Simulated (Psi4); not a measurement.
# triplet C2H4AlCl at 6 levels

We compute a comparison of 6 runs (U-r2SCAN/def2-SVP, U-revPBE/def2-SVP, UBLYP/def2-SVP, UM06-L/def2-SVP, UPBE0/def2-SVP, UTPSS/def2-SVP) of triplet C2H4AlCl. 

The calculation is run with Psi4 1.11.

## (1) Starting point

C2H4AlCl: 8 atoms, total charge 0, spin state triplet. SMILES of the parent species: `C=[CH][AlH][Cl]`. The coordinates come from a PBE0-D4/def2-TZVP relaxation. That shape belongs to the parent species and isn't relaxed for this state.

Bond lengths: C1–C2 1.335 Å, C2–Al3 1.929 Å, Al3–Cl4 2.104 Å, C1–H5 1.088 Å, C1–H6 1.088 Å, C2–H7 1.090 Å, Al3–H8 1.576 Å. Angles: C1–C2–Al3 121.5°, C2–Al3–Cl4 116.6°, C1–C2–H7 117.1°, Al3–C2–H7 121.4°, C2–C1–H5 121.8°, C2–C1–H6 122.6°, C2–Al3–H8 125.7°, Cl4–Al3–H8 117.6°, H5–C1–H6 115.6°.

## (2) Energy and forces at U-r2SCAN/def2-SVP (run 1)

File c2h4alcl.in:

```
memory 2200 mb

molecule {
  0 3
  C
  C 1 R2
  Al 2 R3 1 A3
  Cl 3 R4 2 A4 1 D4
  H 1 R5 2 A5 3 D5
  H 1 R6 5 A6 2 D6
  H 2 R7 1 A7 5 D7
  H 3 R8 2 A8 7 D8

  R2 = 1.335391
  R3 = 1.929179
  A3 = 121.50092
  R4 = 2.103972
  A4 = 116.62629
  D4 = -0.21914
  R5 = 1.087544
  A5 = 121.76356
  D5 = 0.05819
  R6 = 1.088312
  A6 = 115.64023
  D6 = -179.99258
  R7 = 1.09028
  A7 = 117.06255
  D7 = -179.99359
  R8 = 1.576397
  A8 = 125.72749
  D8 = -0.18719
  symmetry c1
  no_reorient
  no_com
}

set basis def2-SVP
set reference uks
set puream true
set e_convergence 1e-09
set d_convergence 1e-08
set scf_type pk
set dft_radial_points 99
set dft_spherical_points 590
set maxiter 100

e_tot = gradient('r2scan')
```

Started as:

```sh
$ psi4 c2h4alcl.in c2h4alcl.out -n 1
```

c2h4alcl.out:

```text
[...]
  Running in c1 symmetry.
[...]
  Nuclear repulsion =  172.957677669558706
[...]
  Multiplicity = 3
[...]
  Nalpha       = 24
  Nbeta        = 22
[...]
    Number of basis functions: 84
[...]
   @UKS iter   1:  -779.97387729896445    3.66457e-01   1.17036e-02 DIIS/ADIIS
[...]
   @UKS iter  15:  -780.76309968585269   -3.18323e-12   7.06450e-09 DIIS
[...]
   @S^2 Observed:                2.009388098E+00
[...]
    Orbital Energies [Eh]
    ---------------------
    Alpha Occupied:
       1A   -101.146805     2A    -55.756867     3A    -10.081550
       4A    -10.080382     5A     -9.347813     6A     -7.094434
       7A     -7.091174     8A     -7.090146     9A     -4.073615
      10A     -2.618317    11A     -2.613126    12A     -2.609271
      13A     -0.781411    14A     -0.758040    15A     -0.565558
      16A     -0.461593    17A     -0.414741    18A     -0.374476
      19A     -0.355851    20A     -0.313636    21A     -0.300828
      22A     -0.297815    23A     -0.270757    24A     -0.138528
    Alpha Virtual:
      25A     -0.040229    26A     -0.004241    27A      0.043351
[...]
  @UKS Final Energy:  -780.76309968585269
   => Energetics <=
    Nuclear Repulsion Energy =            172.9576776695587057
    One-Electron Energy =               -1421.0170078170081069
    Two-Electron Energy =                 526.4856772347542346
    DFT Exchange-Correlation Energy =     -59.1894467731574991
    Empirical Dispersion Energy =           0.0000000000000000
    VV10 Nonlocal Energy =                  0.0000000000000000
    Total Energy =                       -780.7630996858526942
[...]
 Multipole Moments:
 ------------------------------------------------------------------------------------
     Multipole            Electronic (a.u.)      Nuclear  (a.u.)        Total (a.u.)
 ------------------------------------------------------------------------------------
 L = 1.  Multiply by 2.5417464519 to convert [e a0] to [Debye]
 Dipole X            :         -0.0158317            0.0175329            0.0017011
 Dipole Y            :         -6.3679724            7.4197159            1.0517436
 Dipole Z            :          1.3722900           -1.6913436           -0.3190535
 Magnitude           :                                                    1.0990735
[...]
  -Total Gradient:
     Atom            X                  Y                   Z
    ------   -----------------  -----------------  -----------------
       1        0.000044601461    -0.009081376858     0.171065012623
       2       -0.000072693322     0.016094333142    -0.166053738512
       3       -0.000032435387    -0.005793474653    -0.014254278817
       4        0.000012294548     0.003491545991     0.005355497956
       5        0.000029349399     0.003967258141     0.004506352484
       6       -0.000025239207    -0.003737280602     0.005135929797
       7        0.000027149904    -0.004517774508    -0.005237232914
       8        0.000015282661    -0.000858728528    -0.000667545016
[...]
```

It took 2.4 min on 1 thread of Intel Xeon Platinum 8259CL at 2.50GHz (Skylake/Cascade Lake), shared host; peak memory 1.4 GiB.

## (3) Energy and forces at U-revPBE/def2-SVP (run 2)

File c2h4alcl.json:

```json
{
 "schema_name": "qcschema_input",
 "schema_version": 1,
 "molecule": {
  "schema_name": "qcschema_molecule",
  "schema_version": 2,
  "symbols": ["C", "C", "Al", "Cl", "H", "H", "H", "H"],
  "geometry": [-0.68124627, 2.46382492, -0.58694893, 0.86095922, 0.90498984, 0.66197106, 0.52836742, -2.71610336, 0.40194475, -2.38899177, -4.0744385, -1.93300085, -2.18490135, 1.75801221, -1.79712954, -0.52307619, 4.51077626, -0.46600646, 2.31831601, 1.76878365, 1.83454612, 2.24461669, -4.72393737, 1.77936612],
  "molecular_charge": 0,
  "molecular_multiplicity": 3,
  "fix_symmetry": "c1",
  "fix_com": true,
  "fix_orientation": true
 },
 "driver": "gradient",
 "model": {
  "method": "revpbe",
  "basis": "def2-SVP"
 },
 "keywords": {
  "reference": "uks",
  "puream": true,
  "e_convergence": 1e-09,
  "d_convergence": 1e-08,
  "scf_type": "pk",
  "dft_radial_points": 99,
  "dft_spherical_points": 590,
  "maxiter": 100
 }
}
```

Started as:

```sh
$ psi4 --qcschema c2h4alcl.json -n 1 --memory 2200MB
```

stdout, cut to the lines that bear on the results:

```text
[...]
  Running in c1 symmetry.
[...]
  Nuclear repulsion =  172.957670528189368
[...]
  Multiplicity = 3
[...]
  Nalpha       = 24
  Nbeta        = 22
[...]
    Number of basis functions: 84
[...]
   @UKS iter   1:  -779.82031418175291    4.95889e-01   1.24796e-02 ADIIS/DIIS
[...]
   @UKS iter  17:  -780.69689673098765   -3.06954e-12   5.47804e-09 DIIS
[...]
   @S^2 Observed:                2.005675473E+00
[...]
  @UKS Final Energy:  -780.69689673098765
   => Energetics <=
    Nuclear Repulsion Energy =            172.9576705281893680
    One-Electron Energy =               -1421.0385709212800975
    Two-Electron Energy =                 526.4856524161324387
    DFT Exchange-Correlation Energy =     -59.1016487540292417
    Empirical Dispersion Energy =           0.0000000000000000
    VV10 Nonlocal Energy =                  0.0000000000000000
    Total Energy =                       -780.6968967309876462
[...]
 Multipole Moments:
 ------------------------------------------------------------------------------------
     Multipole            Electronic (a.u.)      Nuclear  (a.u.)        Total (a.u.)
 ------------------------------------------------------------------------------------
 L = 1.  Multiply by 2.5417464519 to convert [e a0] to [Debye]
 Dipole X            :         31.0572895          -30.8108508            0.2464387
 Dipole Y            :         82.0962344          -81.0482749            1.0479595
 Dipole Z            :         26.0295872          -25.8348237            0.1947635
 Magnitude           :                                                    1.0940220
[...]
  -Total Gradient:
     Atom            X                  Y                   Z
    ------   -----------------  -----------------  -----------------
       1        0.097508117895    -0.110272888816     0.078922207577
       2       -0.091196184245     0.111908576373    -0.073793990221
       3       -0.014855513620     0.005475084954    -0.011919532701
       4        0.011033520901     0.002777014960     0.008844056010
       5        0.008387389265     0.001571561156     0.006703517630
       6        0.001029981732    -0.011545952205     0.000929100731
       7       -0.008990305432    -0.002149559046    -0.007316900789
       8       -0.002918852300     0.002231801464    -0.002370068410
[...]
```

The result, in JSON:

```text
{
 "driver": "gradient",
 "model": {
  "method": "revpbe",
  "basis": "def2-SVP"
 },
 "success": true,
 "return_result": [0.09750811789516922, -0.11027288881575256, 0.0789222075767626, -0.09119618424461144, 0.111908576372579, -0.07379399022078555, -0.014855513619720699, 0.005475084954276271, -0.011919532701420654, 0.01103352090100082, 0.00277701496019106, 0.008844056009694318, 0.008387389265330697, 0.0015715611561129689, 0.006703517629981531, 0.00102998173247041, -0.011545952204682297, 0.0009291007306532761, -0.008990305432148848, -0.002149559046011662, -0.0073169007889067605, -0.002918852299798158, 0.0022318014642888767, -0.0023700684100319974],
 "properties": {
  "calcinfo_nbasis": 84,
  "calcinfo_nmo": 84,
  "calcinfo_nalpha": 24,
  "calcinfo_nbeta": 22,
  "calcinfo_natom": 8,
  "nuclear_repulsion_energy": 172.95767052818937,
  "return_energy": -780.6968967309876,
  "return_gradient": [0.09750811789516922, -0.11027288881575256, 0.0789222075767626, -0.09119618424461144, 0.111908576372579, -0.07379399022078555, -0.014855513619720699, 0.005475084954276271, -0.011919532701420654, 0.01103352090100082, 0.00277701496019106, 0.008844056009694318, 0.008387389265330697, 0.0015715611561129689, 0.006703517629981531, 0.00102998173247041, -0.011545952204682297, 0.0009291007306532761, -0.008990305432148848, -0.002149559046011662, -0.0073169007889067605, -0.002918852299798158, 0.0022318014642888767, -0.0023700684100319974],
  "scf_one_electron_energy": -1421.03857092128,
  "scf_two_electron_energy": 526.4856524161324,
  "scf_xc_energy": -59.10164875402924,
  "scf_dipole_moment": [0.2464386839289645, 1.0479595457608468, 0.19476351770325806],
  "scf_total_energy": -780.6968967309876,
  "scf_total_gradient": [0.09750811789516922, -0.11027288881575256, 0.0789222075767626, -0.09119618424461144, 0.111908576372579, -0.07379399022078555, -0.014855513619720699, 0.005475084954276271, -0.011919532701420654, 0.01103352090100082, 0.00277701496019106, 0.008844056009694318, 0.008387389265330697, 0.0015715611561129689, 0.006703517629981531, 0.00102998173247041, -0.011545952204682297, 0.0009291007306532761, -0.008990305432148848, -0.002149559046011662, -0.0073169007889067605, -0.002918852299798158, 0.0022318014642888767, -0.0023700684100319974],
  "scf_iterations": 17
 }
}
```

Run time: 61 s. Hardware: 1 thread of Intel Xeon Platinum 8259CL at 2.50GHz (Skylake/Cascade Lake), shared host; peak memory 1.2 GiB.

## (4) The energy at UBLYP/def2-SVP (run 3)

File job.in:

```
memory 2.2 GB

molecule geom {
  0 3
  C     -0.68124627     2.46382492    -0.58694893
  C      0.86095922     0.90498984     0.66197106
  Al     0.52836742    -2.71610336     0.40194475
  Cl    -2.38899177    -4.07443850    -1.93300085
  H     -2.18490135     1.75801221    -1.79712954
  H     -0.52307619     4.51077626    -0.46600646
  H      2.31831601     1.76878365     1.83454612
  H      2.24461669    -4.72393737     1.77936612
  units bohr
  symmetry c1
  no_reorient
  no_com
}

set {
  basis def2-SVP
  reference uks
  puream true
  e_convergence 1e-09
  d_convergence 1e-08
  scf_type pk
  dft_radial_points 99
  dft_spherical_points 590
  maxiter 100
}

energy_value, wavefunction = energy('blyp', return_wfn=True)
```

Started as:

```sh
$ psi4 -n 1 job.in job.out
```

job.out:

```text
[...]
  Running in c1 symmetry.
[...]
  Nuclear repulsion =  172.957670528189368
[...]
  Multiplicity = 3
[...]
  Nalpha       = 24
  Nbeta        = 22
[...]
    Number of basis functions: 84
[...]
   @UKS iter   1:  -779.85209511886387    5.70214e-01   1.31520e-02 ADIIS/DIIS
[...]
   @UKS iter  16:  -780.80673085630110   -4.43379e-12   9.17433e-09 DIIS
[...]
   @S^2 Observed:                2.004035523E+00
[...]
    Orbital Energies [Eh]
    ---------------------
    Alpha Occupied:
       1A   -100.683386     2A    -55.435109     3A     -9.955547
       4A     -9.952740     5A     -9.150877     6A     -6.984925
       7A     -6.982155     8A     -6.980315     9A     -3.931215
      10A     -2.548004    11A     -2.543810    12A     -2.539975
      13A     -0.728335    14A     -0.716616    15A     -0.527894
      16A     -0.437452    17A     -0.392992    18A     -0.353505
      19A     -0.318206    20A     -0.292805    21A     -0.280438
      22A     -0.277442    23A     -0.251417    24A     -0.115242
    Alpha Virtual:
      25A     -0.034112    26A     -0.009232    27A      0.034172
[...]
  @UKS Final Energy:  -780.80673085630110
   => Energetics <=
    Nuclear Repulsion Energy =            172.9576705281893680
    One-Electron Energy =               -1421.0550025584896048
    Two-Electron Energy =                 526.5003822343774118
    DFT Exchange-Correlation Energy =     -59.2097810603782051
    Empirical Dispersion Energy =           0.0000000000000000
    VV10 Nonlocal Energy =                  0.0000000000000000
    Total Energy =                       -780.8067308563011011
[...]
 Multipole Moments:
 ------------------------------------------------------------------------------------
     Multipole            Electronic (a.u.)      Nuclear  (a.u.)        Total (a.u.)
 ------------------------------------------------------------------------------------
 L = 1.  Multiply by 2.5417464519 to convert [e a0] to [Debye]
 Dipole X            :         31.0055732          -30.8108508            0.1947225
 Dipole Y            :         82.0550836          -81.0482749            1.0068087
 Dipole Z            :         25.9884762          -25.8348237            0.1536525
 Magnitude           :                                                    1.0369136
[...]
```

Wall time 46 s (1 thread of Intel Xeon Platinum 8259CL at 2.50GHz (Skylake/Cascade Lake), shared host); peak memory 1.2 GiB.

Runs 4 to 5 aren't shown in full; the table further down has their settings and results.

## (5) Energy and forces at UTPSS/def2-SVP (run 6)

File input.dat:

```
memory 2200 mb

molecule mol {
  0 3
  C
  C 1 R2
  Al 2 R3 1 A3
  Cl 3 R4 2 A4 1 D4
  H 1 R5 2 A5 3 D5
  H 1 R6 5 A6 2 D6
  H 2 R7 1 A7 5 D7
  H 3 R8 2 A8 7 D8

  R2 = 1.335391
  R3 = 1.929179
  A3 = 121.50092
  R4 = 2.103972
  A4 = 116.62629
  D4 = -0.21914
  R5 = 1.087544
  A5 = 121.76356
  D5 = 0.05819
  R6 = 1.088312
  A6 = 115.64023
  D6 = -179.99258
  R7 = 1.09028
  A7 = 117.06255
  D7 = -179.99359
  R8 = 1.576397
  A8 = 125.72749
  D8 = -0.18719
  symmetry c1
}

set basis def2-SVP
set reference uks
set puream true
set e_convergence 1e-09
set d_convergence 1e-08
set scf_type pk
set dft_radial_points 99
set dft_spherical_points 590
set maxiter 100

result, w = gradient("tpss", return_wfn=True)
print_variables()
```

Started as:

```sh
$ psi4 -i input.dat -o output.dat -n 1
```

output.dat, cut to the lines that bear on the results:

```text
[...]
  Running in c1 symmetry.
[...]
  Nuclear repulsion =  172.957677669558706
[...]
  Multiplicity = 3
[...]
  Nalpha       = 24
  Nbeta        = 22
[...]
    Number of basis functions: 84
[...]
   @UKS iter   1:  -780.07490147697354    4.37268e-01   1.22191e-02 ADIIS/DIIS
[...]
   @UKS iter  17:  -780.92407512304283   -1.70530e-12   5.64142e-09 DIIS
[...]
   @S^2 Observed:                2.006987856E+00
[...]
  @UKS Final Energy:  -780.92407512304283
   => Energetics <=
    Nuclear Repulsion Energy =            172.9576776695587057
    One-Electron Energy =               -1421.0593670743346593
    Two-Electron Energy =                 526.5274237254618583
    DFT Exchange-Correlation Energy =     -59.3498094437287307
    Empirical Dispersion Energy =           0.0000000000000000
    VV10 Nonlocal Energy =                  0.0000000000000000
    Total Energy =                       -780.9240751230428259
[...]
 Multipole Moments:
 ------------------------------------------------------------------------------------
     Multipole            Electronic (a.u.)      Nuclear  (a.u.)        Total (a.u.)
 ------------------------------------------------------------------------------------
 L = 1.  Multiply by 2.5417464519 to convert [e a0] to [Debye]
 Dipole X            :         -0.0159988            0.0175329            0.0015341
 Dipole Y            :         -6.3711700            7.4197159            1.0485460
 Dipole Z            :          1.3138406           -1.6913436           -0.3775030
 Magnitude           :                                                    1.1144324
[...]
  -Total Gradient:
     Atom            X                  Y                   Z
    ------   -----------------  -----------------  -----------------
       1        0.000046981697    -0.009567071796     0.170980798224
       2       -0.000073825081     0.015576367660    -0.165035598176
       3       -0.000049701451    -0.006016653641    -0.018234723722
       4        0.000027303247     0.007220613358     0.007401102179
       5        0.000033126366     0.005454192632     0.005307126645
       6       -0.000031283355    -0.005514314020     0.006196024797
       7        0.000030615419    -0.006323159684    -0.005911353923
       8        0.000016145967    -0.000845201614    -0.000706111082
[...]
```

Wall time 2.9 min (1 thread of Intel Xeon Platinum 8259CL at 2.50GHz (Skylake/Cascade Lake), shared host); peak memory 1.4 GiB.

## (6) All runs side by side

| run | level | task | properties | energy (Eh) | dipole moment (D) | HOMO energy (eV) | ⟨S²⟩ | wall time |
| --- | --- | --- | --- | --- | --- | --- | --- | --- |
| 1 | U-r2SCAN/def2-SVP | gradient | – | -780.763100 | 2.79 | -3.77 | 2.009 | 2.4 min |
| 2 | U-revPBE/def2-SVP | gradient | – | -780.696897 | 2.78 | -3.41 | 2.006 | 61 s |
| 3 | UBLYP/def2-SVP | energy | – | -780.806731 | 2.64 | -3.14 | 2.004 | 46 s |
| 4 | UM06-L/def2-SVP | gradient | – | -780.853105 | 2.74 | -3.52 | 2.011 | 2 min |
| 5 | UPBE0/def2-SVP | gradient | (mulliken, lowdin, mayer) | -780.499476 | 2.72 | -4.45 | 2.006 | 66 s |
| 6 | UTPSS/def2-SVP | gradient | – | -780.924075 | 2.83 | -3.51 | 2.007 | 2.9 min |

## (7) Summary of results

```
                                 quantity          value
                      run 6: total energy  -780.92408 Eh
                     run 6: dipole moment         2.83 D
run 6: HOMO energy (highest over α and β)       -3.51 eV
                              run 6: ⟨S²⟩          2.007
          run 6: largest force on an atom     8.806 eV/Å
```

The dipole moment (its size) runs from 2.64 D (UBLYP/def2-SVP) to 2.83 D (UTPSS/def2-SVP). Totals of different functionals can't be ranked against each other. All runs together took 10 min, the longest 2.9 min.
